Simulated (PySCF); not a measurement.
# C₃H₁₁NOSi₂: runs on many settings

Which settings matter for C₃H₁₁NOSi₂ (`CO[SiH2]/C=C\[SiH2]N`)?

Computed with PySCF 2.14.0, with density-fitted response routines of our own, on a single molecule in the gas phase. Atoms are numbered from 0 throughout.

## (1) The starting structure

18 atoms, charge 0, multiplicity 1; geometry from: GFN2-xTB.

Bonds of the start (Å): C0–O1 1.39, O1–Si2 1.63, Si2–C3 1.89, C3–C4 1.33, C4–Si5 1.88, Si5–N6 1.73, C0–H7 1.09, C0–H8 1.09, C0–H9 1.09, Si2–H10 1.47, Si2–H11 1.46, C3–H12 1.09, C4–H13 1.09, Si5–H14 1.46, Si5–H15 1.47, N6–H16 1.01, N6–H17 1.01.

## (2) Shielding tensors: PBE0/pcSseg-1

The job: settings as JSON, then the geometry in Å.

```
{"job": {"kind": "nmr", "xc": "PBE0", "basis": "pcSseg-1"}, "charge": 0, "multiplicity": 1}
C      2.401112     0.715720     0.519727
O      1.703125    -0.333308     1.115122
Si     1.145846    -1.696446     0.425503
C     -0.012721    -1.379188    -1.030362
C     -0.982593    -0.467293    -1.081972
Si    -1.478990     0.713993     0.297831
N     -2.833192     1.551034    -0.376956
H      1.851986     1.118454    -0.335078
H      2.530687     1.502579     1.264388
H      3.385102     0.382642     0.178501
H      2.256311    -2.506291    -0.102993
H      0.508893    -2.281945     1.596292
H      0.142551    -2.002729    -1.908285
H     -1.556620    -0.379524    -2.001617
H     -0.512004     1.785361     0.548048
H     -1.751405    -0.040392     1.532659
H     -3.572234     1.014260    -0.802064
H     -3.234613     2.309390     0.149601
```

Level: GIAO PBE0/pcSseg-1 NMR shielding, non-relativistic, gas phase.

Command:

```bash
$ OMP_NUM_THREADS=1 python probes_run.py task.json out
```

One launch serves the whole session: the jobs run in the order shown.

The log of the run:

```text
coarse grid: 15480 points
cycle   1  E = -829.1635377544  dE =  6.075e-01  |g| = 7.773e-01  |ddm| = 3.759e+00
cycle   2  E = -829.0165067373  dE =  1.470e-01  |g| = 1.170e+00  |ddm| = 1.734e+00
cycle   3  E = -829.2794372117  dE = -2.629e-01  |g| = 1.182e-01  |ddm| = 1.201e+00
cycle   4  E = -829.2817248265  dE = -2.288e-03  |g| = 5.031e-02  |ddm| = 1.279e-01
cycle   5  E = -829.2822894105  dE = -5.646e-04  |g| = 1.183e-02  |ddm| = 4.971e-02
cycle   6  E = -829.2823142129  dE = -2.480e-05  |g| = 5.671e-03  |ddm| = 1.295e-02
cycle   7  E = -829.2823227632  dE = -8.550e-06  |g| = 8.612e-04  |ddm| = 5.441e-03
final grid: 138768 points
cycle   8  E = -829.3300706976  dE = -1.832e-05  |g| = 1.175e-02  |ddm| = 2.341e-02
cycle   9  E = -829.3300429981  dE =  2.770e-05  |g| = 1.688e-02  |ddm| = 2.017e-02
cycle  10  E = -829.3300974697  dE = -5.447e-05  |g| = 1.362e-03  |ddm| = 1.264e-02
cycle  11  E = -829.3300978708  dE = -4.011e-07  |g| = 2.027e-04  |ddm| = 1.382e-03
cycle  12  E = -829.3300978784  dE = -7.519e-09  |g| = 8.721e-05  |ddm| = 2.530e-04
cycle  13  E = -829.3300978799  dE = -1.542e-09  |g| = 3.067e-05  |ddm| = 8.564e-05
cycle  14  E = -829.3300978801  dE = -2.192e-10  |g| = 1.053e-05  |ddm| = 3.357e-05
converged SCF energy = -829.3300978801

GIAO shielding tensors (ppm)
atom      isotropic    diamagn.    paramagn.     s11        s22        s33       span
  0 C      134.081     244.179    -110.098    106.764    112.429    183.050     76.286
  1 O      334.772     397.407     -62.634    278.957    344.491    380.870    101.913
  2 Si     382.042     881.052    -499.010    340.874    362.755    442.498    101.624
  3 C       31.016     261.803    -230.787    -87.355     15.056    165.347    252.702
  4 C       21.754     261.068    -239.314    -98.258      6.167    157.353    255.610
  5 Si     393.915     881.276    -487.361    356.935    374.227    450.585     93.650
  6 N      259.861     315.214     -55.353    224.186    257.584    297.813     73.627
  7 H       28.041      32.112      -4.071     23.668     27.482     32.973      9.305
  8 H       27.868      28.878      -1.010     24.160     25.297     34.149      9.989
  9 H       28.189      28.174       0.015     24.090     25.865     34.612     10.523
 10 H       26.683      29.248      -2.565     23.070     25.043     31.936      8.866
 11 H       26.748      30.236      -3.488     24.072     24.632     31.540      7.468
 12 H       24.597      31.268      -6.671     22.449     24.266     27.077      4.628
 13 H       24.164      32.294      -8.130     20.888     23.709     27.893      7.005
 14 H       26.701      32.283      -5.582     22.527     26.682     30.893      8.367
 15 H       26.325      31.346      -5.021     22.123     26.392     30.460      8.336
 16 H       31.767      30.329       1.438     24.432     28.364     42.506     18.075
 17 H       31.668      29.218       2.450     24.007     27.544     43.454     19.447
```

Run time: 20 s. Hardware: 1 thread of AMD EPYC 9R45, shared host; peak memory 0.85 GiB.

The references, computed at this level on geometries of the same kind, shield at (ppm): 1H TMS 31.72, 13C TMS 186.9, 29Si TMS 349.2, 15N NH3 267.7, 17O H2O 336.1. Their shielding less the atom's gives the shift. The references are single molecules in the gas phase, so shifts against H2O, NH3, PH3, H3PO4 or CFCl3 are not on the usual liquid scales and can be off by tens of ppm. Atoms listed in one row are averaged.

```csv
atoms,environment,σ (ppm),δ (ppm),δ scaled to CDCl3
C4,alkene CH,21.8,165.2,159.3
C3,alkene CH,31.0,155.9,150.3
C0,methyl carbon bonded to O,134.1,52.8,49.7
H13,hydrogen on an alkene CH,24.16,7.55,7.23
H12,hydrogen on an alkene CH,24.60,7.12,6.82
"H14, H15","hydrogen on a silicon bonded to C, N",26.51,5.20,–
"H10, H11","hydrogen on a silicon bonded to C, O",26.72,5.00,–
"H7, H8, H9",hydrogen on a methyl carbon bonded to O,28.03,3.68,3.58
"H16, H17",hydrogen on a nitrogen bonded to Si,31.72,0.00,–
O1,"oxygen bonded to C, Si",334.8,1.3,–
Si2,"silicon bonded to C, O, 2 H",382.0,-32.9,–
Si5,"silicon bonded to C, N, 2 H",393.9,-44.8,–
N6,"nitrogen bonded to Si, 2 H",259.9,7.9,–
```

The scaled column applies a straight-line fit of computed shieldings to shifts measured in CDCl3 (root-mean-square error 0.16 ppm for H, 1.9 ppm for C).

Charges from the same density, by scheme (e):

```csv
atoms,Mulliken,IAO,Hirshfeld,ESP fit
C0,-0.01,-0.20,-0.04,-0.12
O1,-0.64,-0.63,-0.22,-0.40
Si2,0.89,0.98,0.39,0.62
C3,-0.44,-0.44,-0.14,-0.35
C4,-0.41,-0.40,-0.12,-0.25
Si5,0.77,0.89,0.36,0.71
N6,-0.63,-0.84,-0.32,-1.07
```

Mayer bond orders: C0–O1 0.89, O1–Si2 0.95, Si2–C3 0.87, C3–C4 1.94, C4–Si5 0.87, Si5–N6 1.03.

## (3) TDDFT and polarisability: PBE0/def2-SVPD

Same as in step 2 but for these lines:

```diff
@@ -1,2 +1,2 @@
-{"job": {"kind": "nmr", "xc": "PBE0", "basis": "pcSseg-1"}, "charge": 0, "multiplicity": 1}
+{"job": {"kind": "uv", "xc": "PBE0", "basis": "def2-SVPD", "nstates": 6, "ntriplets": 2}, "charge": 0, "multiplicity": 1}
 C      2.401112     0.715720     0.519727
```

Method: TDDFT PBE0/def2-SVPD, vertical, gas phase, core orbitals frozen in the response.

The log of the run:

```text
coarse grid: 15480 points
cycle   1  E = -828.8132103119  dE =  5.540e-01  |g| = 7.342e-01  |ddm| = 5.995e+00
cycle   2  E = -828.6582571624  dE =  1.550e-01  |g| = 1.142e+00  |ddm| = 2.888e+00
cycle   3  E = -828.9232442472  dE = -2.650e-01  |g| = 1.122e-01  |ddm| = 1.720e+00
cycle   4  E = -828.9253876795  dE = -2.143e-03  |g| = 5.112e-02  |ddm| = 2.040e-01
cycle   5  E = -828.9260069193  dE = -6.192e-04  |g| = 1.131e-02  |ddm| = 8.953e-02
cycle   6  E = -828.9260315900  dE = -2.467e-05  |g| = 5.087e-03  |ddm| = 2.005e-02
cycle   7  E = -828.9260386660  dE = -7.076e-06  |g| = 8.780e-04  |ddm| = 7.708e-03
final grid: 138768 points
cycle   8  E = -829.0336717001  dE = -2.208e-05  |g| = 1.087e-02  |ddm| = 1.249e-01
cycle   9  E = -829.0336447155  dE =  2.698e-05  |g| = 1.585e-02  |ddm| = 3.474e-02
cycle  10  E = -829.0336965781  dE = -5.186e-05  |g| = 1.341e-03  |ddm| = 2.057e-02
cycle  11  E = -829.0336970072  dE = -4.290e-07  |g| = 1.790e-04  |ddm| = 1.920e-03
cycle  12  E = -829.0336970131  dE = -5.940e-09  |g| = 1.012e-04  |ddm| = 4.973e-04
cycle  13  E = -829.0336970154  dE = -2.333e-09  |g| = 3.175e-05  |ddm| = 1.632e-04
cycle  14  E = -829.0336970157  dE = -2.615e-10  |g| = 1.065e-05  |ddm| = 6.169e-05
converged SCF energy = -829.0336970157

Static polarisability (au): isotropic 100.050, principal 85.140 93.970 121.041

Singlet excitations
state   eV       nm        f      main configurations
  1   5.1204    242.1   0.00274   H->L 0.76, H-1->L 0.19
  2   5.3539    231.6   0.00292   H-1->L 0.72, H->L 0.23
  3   5.9622    208.0   0.05200   H-3->L 0.51, H-2->L 0.37
  4   6.2636    197.9   0.02276   H->L+1 0.94
  5   6.3771    194.4   0.23572   H-2->L 0.49, H-3->L 0.44
  6   6.6207    187.3   0.01414   H-4->L 0.91

Triplet excitations (Tamm-Dancoff, eV): 3.9189 4.6753
```

It took 28 s on 1 thread of AMD EPYC 9R45, shared host; peak memory 0.92 GiB.

The orbitals next to the gap, with their largest atomic shares:

```csv
orbital,eV,atoms
HOMO−3,-8.42,"O1 39 %, Si2 9 %, C0 9 %"
HOMO−2,-8.00,"C3 32 %, C4 31 %, Si2 7 %"
HOMO−1,-7.88,"O1 30 %, C3 15 %, Si2 11 %"
HOMO,-7.37,"N6 57 %, Si5 14 %, H15 10 %"
LUMO,-1.15,"C4 30 %, C3 30 %, Si2 13 %"
LUMO+1,0.27,"Si5 30 %, H17 10 %, N6 10 %"
LUMO+2,0.66,"Si2 16 %, Si5 15 %, C4 10 %"
```

With each of the 6 states as a Gaussian band of 0.4 eV half-width at 1/e, the curve within the window shown has maxima at 195 nm (ε 12,000) L/(mol cm). Beyond the last state computed it falls off for lack of states. The curve at chosen wavelengths:

```csv
nm,ε (L/mol/cm)
179,1900
183,4365
187,7619
190,9844
194,11470
198,11118
202,9297
206,6953
209,5297
213,3497
217,2207
221,1355
225,831
228,592
232,404
236,304
240,244
244,200
247,170
251,133
255,99
259,71
263,48
266,35
270,22
274,13
```

Further results of this job:

```csv
property,computed
dipole moment (D),1.40
polarisability (Å³),14.83
HOMO–LUMO gap (eV),6.23
−ε(HOMO) (eV),7.37
```

## (4) NMR shieldings: B97-D/pcSseg-1

Same as in step 3 but for these lines:

```diff
@@ -1,2 +1,2 @@
-{"job": {"kind": "uv", "xc": "PBE0", "basis": "def2-SVPD", "nstates": 6, "ntriplets": 2}, "charge": 0, "multiplicity": 1}
+{"job": {"kind": "nmr", "xc": "B97-D", "basis": "pcSseg-1", "pop": true, "scf": {"damp": 0.1}}, "charge": 0, "multiplicity": 1}
 C      2.401112     0.715720     0.519727
```

With the program's defaults for keys left out, this is: GIAO B97-D/pcSseg-1 NMR shielding, non-relativistic, gas phase.

The log of the run:

```text
damping 0.10 in the first 6 cycles
final grid: 138768 points
cycle   1  E = -829.4769705424  dE =  5.511e-01  |g| = 9.879e-01  |ddm| = 3.841e+00
cycle   2  E = -829.0781937066  dE =  3.988e-01  |g| = 1.695e+00  |ddm| = 2.798e+00
cycle   3  E = -828.3983815100  dE =  6.798e-01  |g| = 2.666e+00  |ddm| = 3.528e+00
cycle   4  E = -822.0803719441  dE =  6.318e+00  |g| = 4.350e+00  |ddm| = 1.335e+01
cycle   5  E = -791.6633215855  dE =  3.042e+01  |g| = 1.168e+01  |ddm| = 1.666e+01
cycle   6  E = -725.9408954181  dE =  6.572e+01  |g| = 1.464e+01  |ddm| = 3.813e+01
cycle   7  E = -600.0468593748  dE =  1.259e+02  |g| = 2.267e+01  |ddm| = 4.012e+01
cycle   8  E = -763.7895233411  dE = -1.637e+02  |g| = 1.122e+01  |ddm| = 2.378e+01
cycle   9  E = -782.9948628101  dE = -1.921e+01  |g| = 7.446e+00  |ddm| = 2.708e+01
cycle  10  E = -712.0035673681  dE =  7.099e+01  |g| = 1.242e+01  |ddm| = 3.457e+01
cycle  11  E = -803.7431771564  dE = -9.174e+01  |g| = 6.753e+00  |ddm| = 2.688e+01
cycle  12  E = -823.4566968780  dE = -1.971e+01  |g| = 3.751e+00  |ddm| = 1.827e+01
cycle  13  E = -822.5729735149  dE =  8.837e-01  |g| = 4.787e+00  |ddm| = 8.775e+00
cycle  14  E = -829.3656475683  dE = -6.793e+00  |g| = 1.233e+00  |ddm| = 6.137e+00
cycle  15  E = -829.3573947069  dE =  8.253e-03  |g| = 1.061e+00  |ddm| = 1.653e+00
cycle  16  E = -829.6289701820  dE = -2.716e-01  |g| = 4.483e-01  |ddm| = 1.467e+00
cycle  17  E = -829.6550228154  dE = -2.605e-02  |g| = 3.059e-01  |ddm| = 5.554e-01
cycle  18  E = -829.6775789233  dE = -2.256e-02  |g| = 5.615e-02  |ddm| = 2.641e-01
cycle  19  E = -829.6782842323  dE = -7.053e-04  |g| = 2.315e-02  |ddm| = 5.644e-02
cycle  20  E = -829.6784241228  dE = -1.399e-04  |g| = 4.016e-03  |ddm| = 2.643e-02
cycle  21  E = -829.6784280804  dE = -3.958e-06  |g| = 1.216e-03  |ddm| = 5.823e-03
cycle  22  E = -829.6784283720  dE = -2.915e-07  |g| = 5.523e-04  |ddm| = 1.677e-03
cycle  23  E = -829.6784284398  dE = -6.785e-08  |g| = 1.059e-04  |ddm| = 6.233e-04
cycle  24  E = -829.6784284423  dE = -2.505e-09  |g| = 1.880e-05  |ddm| = 1.311e-04
cycle  25  E = -829.6784284424  dE = -8.595e-11  |g| = 1.067e-05  |ddm| = 3.469e-05
converged SCF energy = -829.6784284424

GIAO shielding tensors (ppm)
atom      isotropic    diamagn.    paramagn.     s11        s22        s33       span
  0 C      127.556     244.000    -116.444     99.786    105.584    177.299     77.513
  1 O      321.838     397.746     -75.908    265.718    332.070    367.725    102.007
  2 Si     382.455     882.283    -499.828    341.836    363.299    442.229    100.393
  3 C       33.245     260.745    -227.499    -75.486     17.036    158.186    233.673
  4 C       24.526     259.895    -235.368    -85.549      9.127    150.000    235.549
  5 Si     392.115     882.399    -490.284    356.924    370.396    449.024     92.100
  6 N      253.839     314.245     -60.406    217.825    251.889    291.803     73.977
  7 H       27.994      32.747      -4.753     23.783     27.286     32.912      9.130
  8 H       27.944      29.143      -1.200     24.416     25.426     33.989      9.573
  9 H       28.206      28.149       0.056     24.309     25.869     34.440     10.131
 10 H       26.814      29.585      -2.771     23.262     25.198     31.981      8.718
 11 H       26.921      30.776      -3.855     24.293     24.869     31.602      7.309
 12 H       24.866      31.301      -6.435     22.905     24.658     27.035      4.130
 13 H       24.476      32.405      -7.929     21.366     24.164     27.897      6.531
 14 H       26.879      32.986      -6.107     22.846     26.806     30.986      8.140
 15 H       26.341      31.879      -5.538     22.163     26.369     30.491      8.328
 16 H       31.997      30.468       1.529     24.943     28.923     42.125     17.182
 17 H       31.872      29.355       2.517     24.496     28.088     43.032     18.535
```

Wall time 47 s (1 thread of AMD EPYC 9R45, shared host); peak memory 0.81 GiB.

This run: δ C4 157.2, C3 148.5, C0 54.2, O1 10.3, H13 7.37, H12 6.98 ppm.

[end of part 1 of 2]
